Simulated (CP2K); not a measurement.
# PBE0/TZV2P-MOLOPT-PBE0-GTH (core potential) run of InSiNH6 (SMILES N[SiH2][InH2])

Aim: the energy change on altering one bond length of InSiNH6 at PBE0/TZV2P-MOLOPT-PBE0-GTH (core potential), from 2 runs. 

Program for the calculation: CP2K 2026.2.

4 further runs of the same task are left out: 4 set aside as unsound or not needed. Runs told in other sessions of the task aren't counted.

### 1 The structure to begin with

InSiNH6: 9 atoms, total charge 0, spin state singlet. As SMILES, `N[SiH2][InH2]`. The coordinates come from a PBE0-D4/def2-TZVP relaxation. This is one conformer, not always the lowest.

Bond lengths: N1–Si2 1.729 Å, Si2–In3 2.572 Å, N1–H4 1.007 Å, N1–H5 1.008 Å, Si2–H6 1.491 Å, Si2–H7 1.501 Å, In3–H8 1.735 Å, In3–H9 1.730 Å. Some angles: N1–Si2–In3 109.0°, N1–Si2–H6 107.5°, N1–Si2–H7 115.0°, In3–Si2–H6 111.6°, In3–Si2–H7 108.8°, Si2–N1–H4 119.3°, Si2–N1–H5 120.1°, Si2–In3–H8 120.6°, Si2–In3–H9 122.7°, H6–Si2–H7 104.9°.

### 2 A single-point energy at PBE0/TZV2P-MOLOPT-PBE0-GTH (core potential)

job.inp reads:

```
&GLOBAL
    PROJECT job
    RUN_TYPE ENERGY
    PRINT_LEVEL MEDIUM
&END GLOBAL
&FORCE_EVAL
    METHOD Quickstep
    &DFT
        BASIS_SET_FILE_NAME BASIS_MOLOPT_UZH
        BASIS_SET_FILE_NAME BASIS_ADMM_UZH
        POTENTIAL_FILE_NAME POTENTIAL_UZH
        CHARGE 0
        MULTIPLICITY 1
        &QS
            METHOD GPW
            EPS_DEFAULT 1.0E-10
        &END QS
        &MGRID
            CUTOFF 400
            REL_CUTOFF 50
            NGRIDS 4
        &END MGRID
        &POISSON
            PERIODIC NONE
            POISSON_SOLVER MULTIPOLE
        &END POISSON
        # self-consistent field
        &SCF
            SCF_GUESS ATOMIC
            EPS_SCF 1.0E-06
            MAX_SCF 150
            ADDED_MOS 5
            &DIAGONALIZATION
                ALGORITHM STANDARD
            &END DIAGONALIZATION
            &MIXING
                METHOD DIRECT_P_MIXING
                ALPHA 0.4
            &END MIXING
        &END SCF
        # exchange and correlation
        &XC
            &XC_FUNCTIONAL
                &PBE
                    SCALE_X 0.75
                    SCALE_C 1.0
                &END PBE
            &END XC_FUNCTIONAL
            # exact exchange
            &HF
                FRACTION 0.25
                &SCREENING
                    EPS_SCHWARZ 1.0E-09
                    SCREEN_ON_INITIAL_P F
                &END SCREENING
                &INTERACTION_POTENTIAL
                    POTENTIAL_TYPE COULOMB
                &END INTERACTION_POTENTIAL
                &MEMORY
                    MAX_MEMORY 1050
                &END MEMORY
            &END HF
        &END XC
        &AUXILIARY_DENSITY_MATRIX_METHOD
            ADMM_TYPE ADMMS
            EXCH_CORRECTION_FUNC PBEX
        &END AUXILIARY_DENSITY_MATRIX_METHOD
        &PRINT
            &MOMENTS
                PERIODIC F
                REFERENCE COM
                MAX_MOMENT 1
            &END MOMENTS
            &MO ON
                ENERGIES T
                OCCUPATION_NUMBERS T
                NDIGITS 6
                &EACH
                    QS_SCF 0
                &END EACH
                ADD_LAST NUMERIC
            &END MO
            &HIRSHFELD OFF
            &END HIRSHFELD
        &END PRINT
    &END DFT
    # atoms, cell and kinds
    &SUBSYS
        # vacuum box
        &CELL
            ABC [angstrom] 9.9 11.8 12
            PERIODIC NONE
        &END CELL
        &COORD
            N      3.726850     6.831550     4.169050
            Si     4.992150     6.984150     5.336750
            In     4.885550     4.984750     6.951550
            H      3.522750     5.925950     3.778850
            H      3.582650     7.556150     3.482950
            H      4.788350     8.276650     6.050650
            H      6.377250     7.072250     4.764750
            H      4.067150     3.523350     6.497350
            H      5.622450     5.006450     8.517050
        &END COORD
        &KIND N
            BASIS_SET ORB TZV2P-MOLOPT-PBE0-GTH-q5
            BASIS_SET AUX_FIT admm-tzp-q5
            POTENTIAL GTH-PBE0-q5
        &END KIND
        &KIND Si
            BASIS_SET ORB TZV2P-MOLOPT-PBE0-GTH-q4
            BASIS_SET AUX_FIT admm-tzp-q4
            POTENTIAL GTH-PBE0-q4
        &END KIND
        &KIND In
            BASIS_SET ORB TZV2P-MOLOPT-PBE0-GTH-q13
            BASIS_SET AUX_FIT admm-tzp-q13
            POTENTIAL GTH-PBE0-q13
        &END KIND
        &KIND H
            BASIS_SET ORB TZV2P-MOLOPT-PBE0-GTH-q1
            BASIS_SET AUX_FIT admm-tzp-q1
            POTENTIAL GTH-PBE0-q1
        &END KIND
    &END SUBSYS
&END FORCE_EVAL
```

Launch:

```console
$ OMP_NUM_THREADS=1 cp2k.psmp job.inp > job.out
```

The log of the run, cut to the lines that bear on the results:

```text
CP2K| version string:                                       CP2K version 2026.2
[...]
 GLOBAL| Method name                                                        CP2K
[...]
 GLOBAL| Run type                                                         ENERGY
[...]
 DFT| Spin restricted Kohn-Sham (RKS) calculation                            RKS
 DFT| Multiplicity                                                             1
[...]
 DFT| Charge                                                                   0
[...]
 FUNCTIONAL| PBE:
 QS| Method:                                                                 GPW
[...]
 QS| Density cutoff [a.u.]:                                                200.0
[...]
 QS| Relative density cutoff [a.u.]:                                        25.0
[...]
                             - Atoms:                                          9
[...]
                             - Spherical basis functions:                    183
[...]
 Number of electrons:                                                         28
[...]
     1 P_Mix/Diag. 0.40E+00    6.0     2.07471252       -71.0184787404 -7.10E+01
[...]
    16 DIIS/Diag.  0.59E-06    3.8     0.00000025       -74.2095710680 -3.62E-12
  *** SCF run converged in    16 steps ***
[...]
  Overlap energy of the core charge distribution:               0.00000031977767
  Self energy of the core charge distribution:               -133.00332896158628
  Core Hamiltonian energy:                                     40.03548345089995
  Hartree energy:                                              31.75268447669044
  Exchange-correlation energy:                                -10.23368406286994
  Hartree-Fock Exchange energy:                                -2.76072629095003
  Total energy:                                               -74.20957106803822
[...]
                     Mulliken Population Analysis
 #  Atom  Element  Kind  Atomic population                           Net charge
       1     N        1          5.368153                             -0.368153
       2     Si       2          3.704364                              0.295636
       3     In       3         12.829070                              0.170930
       4     H        4          0.903046                              0.096954
       5     H        4          0.907834                              0.092166
       6     H        4          1.071920                             -0.071920
       7     H        4          1.077674                             -0.077674
       8     H        4          1.070754                             -0.070754
       9     H        4          1.067185                             -0.067185
 # Total charge                             28.000000                  0.000000
[...]
  Dipole moment [Debye]
    X= -0.2241232E+00 Y=  0.9414344E-01 Z= -0.1384360E+01  Total=      1.4055419
 ENERGY| Total FORCE_EVAL ( QS ) energy [hartree]            -74.209571068038215
[...]
```

Wall time 69 s (1 thread of Intel Xeon 6975P-C (Granite Rapids), shared host); peak memory 1.3 GiB.

### 3 The distorted shape at the same level

molecule.xyz reads:

```xyz
9

N     -1.081293     0.568510    -1.511553
Si     0.373800     0.744000    -0.168700
In     0.267200    -1.255400     1.446100
H     -1.285393    -0.337090    -1.901753
H     -1.225493     1.293110    -2.197653
H      0.170000     2.036500     0.545200
H      1.758900     0.832100    -0.740700
H     -0.551200    -2.716800     0.991900
H      1.004100    -1.233700     3.011600
```

Changes to job.inp since step 2:

```diff
@@ -6,3 +6,3 @@
 &FORCE_EVAL
-    METHOD Quickstep
+    METHOD QS
     &DFT
@@ -11,4 +11,2 @@
         POTENTIAL_FILE_NAME POTENTIAL_UZH
-        CHARGE 0
-        MULTIPLICITY 1
         &QS
@@ -26,3 +24,2 @@
         &END POISSON
-        # self-consistent field
         &SCF
@@ -30,4 +27,4 @@
             EPS_SCF 1.0E-06
-            MAX_SCF 150
-            ADDED_MOS 5
+            MAX_SCF 100
+            ADDED_MOS 10
             &DIAGONALIZATION
@@ -40,3 +37,2 @@
         &END SCF
-        # exchange and correlation
         &XC
@@ -48,3 +44,2 @@
             &END XC_FUNCTIONAL
-            # exact exchange
             &HF
@@ -53,7 +48,3 @@
                     EPS_SCHWARZ 1.0E-09
-                    SCREEN_ON_INITIAL_P F
                 &END SCREENING
-                &INTERACTION_POTENTIAL
-                    POTENTIAL_TYPE COULOMB
-                &END INTERACTION_POTENTIAL
                 &MEMORY
@@ -86,20 +77,13 @@
     &END DFT
-    # atoms, cell and kinds
     &SUBSYS
-        # vacuum box
         &CELL
-            ABC [angstrom] 9.9 11.8 12
+            ABC 10 11.8 12.2
             PERIODIC NONE
         &END CELL
-        &COORD
-            N      3.726850     6.831550     4.169050
-            Si     4.992150     6.984150     5.336750
-            In     4.885550     4.984750     6.951550
-            H      3.522750     5.925950     3.778850
-            H      3.582650     7.556150     3.482950
-            H      4.788350     8.276650     6.050650
-            H      6.377250     7.072250     4.764750
-            H      4.067150     3.523350     6.497350
-            H      5.622450     5.006450     8.517050
-        &END COORD
+        &TOPOLOGY
+            COORD_FILE_NAME molecule.xyz
+            COORD_FILE_FORMAT XYZ
+            &CENTER_COORDINATES
+            &END CENTER_COORDINATES
+        &END TOPOLOGY
         &KIND N
```

Launch:

```console
$ OMP_NUM_THREADS=1 cp2k.psmp -i job.inp -o job.out
```

The log of the run, cut to the lines that bear on the results:

```text
CP2K| version string:                                       CP2K version 2026.2
[...]
 GLOBAL| Method name                                                        CP2K
[...]
 GLOBAL| Run type                                                         ENERGY
[...]
 DFT| Spin restricted Kohn-Sham (RKS) calculation                            RKS
 DFT| Multiplicity                                                             1
[...]
 DFT| Charge                                                                   0
[...]
 FUNCTIONAL| PBE:
 QS| Method:                                                                 GPW
[...]
 QS| Density cutoff [a.u.]:                                                200.0
[...]
 QS| Relative density cutoff [a.u.]:                                        25.0
[...]
                             - Atoms:                                          9
[...]
                             - Spherical basis functions:                    183
[...]
 Number of electrons:                                                         28
[...]
     1 P_Mix/Diag. 0.40E+00    6.1     1.87634233       -70.9199226585 -7.09E+01
[...]
    16 DIIS/Diag.  0.15E-05    4.1     0.00000076       -74.1868434013 -4.18E-12
  *** SCF run converged in    16 steps ***
[...]
  Overlap energy of the core charge distribution:               0.00000031579543
  Self energy of the core charge distribution:               -133.00332896158628
  Core Hamiltonian energy:                                     39.79634933103320
  Hartree energy:                                              31.93671721111497
  Exchange-correlation energy:                                -10.17642634231147
  Hartree-Fock Exchange energy:                                -2.74015495532654
  Total energy:                                               -74.18684340128068
[...]
  Dipole moment [Debye]
    X=  0.4890938E+00 Y= -0.3170967E-01 Z= -0.5207943E+00  Total=      0.7151538
 ENERGY| Total FORCE_EVAL ( QS ) energy [hartree]            -74.186843401280683
[...]
```

Wall time 73 s (1 thread of Intel Xeon 6975P-C (Granite Rapids), shared host); peak memory 1.3 GiB.

### 4 What came out

At PBE0/TZV2P-MOLOPT-PBE0-GTH (core potential):

```
                                                          quantity         value
                                         first shape: total energy  -74.20957 Eh
                                        first shape: dipole moment        1.41 D
                                          first shape: HOMO energy      -6.93 eV
                                          first shape: LUMO energy      -1.96 eV
                                        first shape: HOMO–LUMO gap       4.97 eV
                                     distorted shape: total energy  -74.18684 Eh
                                    distorted shape: dipole moment        0.72 D
                                      distorted shape: HOMO energy      -6.79 eV
                                      distorted shape: LUMO energy      -2.10 eV
                                    distorted shape: HOMO–LUMO gap       4.70 eV
energy change with the N1–Si2 bond stretched from 1.729 to 1.988 Å      0.618 eV
```

What this shows: With the N1–Si2 bond stretched from 1.729 to 1.988 Å the energy rises by 0.62 eV (14.3 kcal/mol).
